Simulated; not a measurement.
A first try at a single point from an input written key by key of C₂H₆AlN, SMILES N=C[CH2][AlH2], using the Python package of the program (0.2.0).

`c2h6aln_deck.py`:
```python
# -*- coding: utf-8 -*-
import dft as az
import numpy as np

deck = {
    "crystal": {
        "periodic": [False, False, False],
        "atoms": [
            {"symbol": "N", "position_ang": [-1.479, -0.883, -1.3634]},
            {"symbol": "C", "position_ang": [-0.8279, -0.1103, -0.5907]},
            {"symbol": "C", "position_ang": [0.4022, -0.6548, -0.0065]},
            {"symbol": "Al", "position_ang": [1.4195, 0.6856, 1.1882]},
            {"symbol": "H", "position_ang": [-2.3937, -0.4808, -1.8107]},
            {"symbol": "H", "position_ang": [-1.1512, 0.9209, -0.3673]},
            {"symbol": "H", "position_ang": [0.2243, -1.5542, 0.6164]},
            {"symbol": "H", "position_ang": [1.1767, -0.9225, -0.8104]},
            {"symbol": "H", "position_ang": [0.6585, 1.0238, 2.6346]},
            {"symbol": "H", "position_ang": [4.2006, 3.9492, 1.0506]},
        ],
    },
    "basis": {"gaussian": {"orbitals": "cc-pVDZ"}},
    "hamiltonian": {"xc": {"name": "BHLYP"}},
    "output": {"forces": True},
}
session = az.Session.from_dict(deck)
rep = session.plan(threads=1).execute().report

print(f"E = {rep['free_energy_ev']:.6f} eV = {rep['free_energy_ev'] / 27.211386246:.7f} Ha")
print("converged:", rep["converged"], " doubts:", rep["published_state_doubts"] or "none")
symbols = ["N", "C", "C", "Al", "H", "H", "H", "H", "H", "H"]
field = rep["mean_field"]
print("<S^2> =", round(abs(field["state"]["spin_squared"]), 4), " all-electron relativity setting:", field["relativity"])
print("passes:", field["passes"])
if "symmetry" in field:
    print("occupied orbitals by irrep:", field["symmetry"]["occupied"])

forces = np.array(rep["forces_ev_ang"])
print("largest force", round(float(np.linalg.norm(forces, axis=1).max()), 4), "eV/A, rms", round(float(np.sqrt((forces ** 2).mean())), 4))
charges = rep["charge_distribution"]
dipole = np.array(charges["dipole_moment_e_ang"]) * 4.803205
print("dipole (D): {:.3f} {:.3f} {:.3f}, length {:.3f}".format(*dipole, np.linalg.norm(dipole)))
print("atom  Mulliken   Lowdin")
for symbol, m, l in zip(symbols, charges["mulliken_charges_e"], charges["lowdin_charges_e"]):
    print(f"{symbol:4s} {m:9.3f} {l:8.3f}")
```

`python c2h6aln_deck.py` gives:
```text
E = -10249.428654 eV = -376.6595557 Ha
converged: True  doubts: none
<S^2> = 0.0  all-electron relativity setting: none
passes: {'evaluations': 19, 'products': 15}
occupied orbitals by irrep: [{'A': 19}, {'A': 19}]
largest force 3.3545 eV/A, rms 1.0807
dipole (D): -2.971 -2.915 -0.237, length 4.169
atom  Mulliken   Lowdin
N       -0.202    0.127
C        0.020   -0.161
C       -0.206   -0.086
Al       0.399    0.273
H        0.115    0.024
H        0.016    0.016
H        0.086    0.050
H        0.093    0.058
H       -0.095   -0.077
H       -0.226   -0.224
```

The script ran to its end, but the result can't be trusted. Why?

The fault: one atom is pulled far from the rest. The correction:

```diff
--- before
+++ after
@@ -17,3 +17,3 @@
             {"symbol": "H", "position_ang": [0.6585, 1.0238, 2.6346]},
-            {"symbol": "H", "position_ang": [4.2006, 3.9492, 1.0506]},
+            {"symbol": "H", "position_ang": [2.0536, 1.9241, 0.5127]},
         ],
```

With that change:

```console
$ python c2h6aln_deck.py
E = -10254.481547 eV = -376.8452461 Ha
converged: True  doubts: none
<S^2> = 0.0  all-electron relativity setting: none
passes: {'evaluations': 15, 'products': 13}
occupied orbitals by irrep: [{'A': 19}, {'A': 19}]
largest force 3.6908 eV/A, rms 1.1866
dipole (D): 1.409 0.337 0.629, length 1.579
atom  Mulliken   Lowdin
N       -0.210    0.114
C        0.021   -0.154
C       -0.218   -0.096
Al       0.435    0.195
H        0.102    0.016
H        0.009    0.015
H        0.064    0.037
H        0.067    0.052
H       -0.139   -0.089
H       -0.130   -0.088
```

What to keep in mind:
- Total energies depend on the basis set; only differences at equal settings carry meaning.
- The geometry is a force-field or estimated start, not a minimum of this method, and the basis set is short of its limit.
- The Löwdin charges here are taken after orthogonalising the functions within each atom; they differ from plain Löwdin charges, and their signs can be unphysical.
- The whole script took 3.3 s on 1 thread of Arm Neoverse V2, on a shared host, peak memory 0.21 GiB.
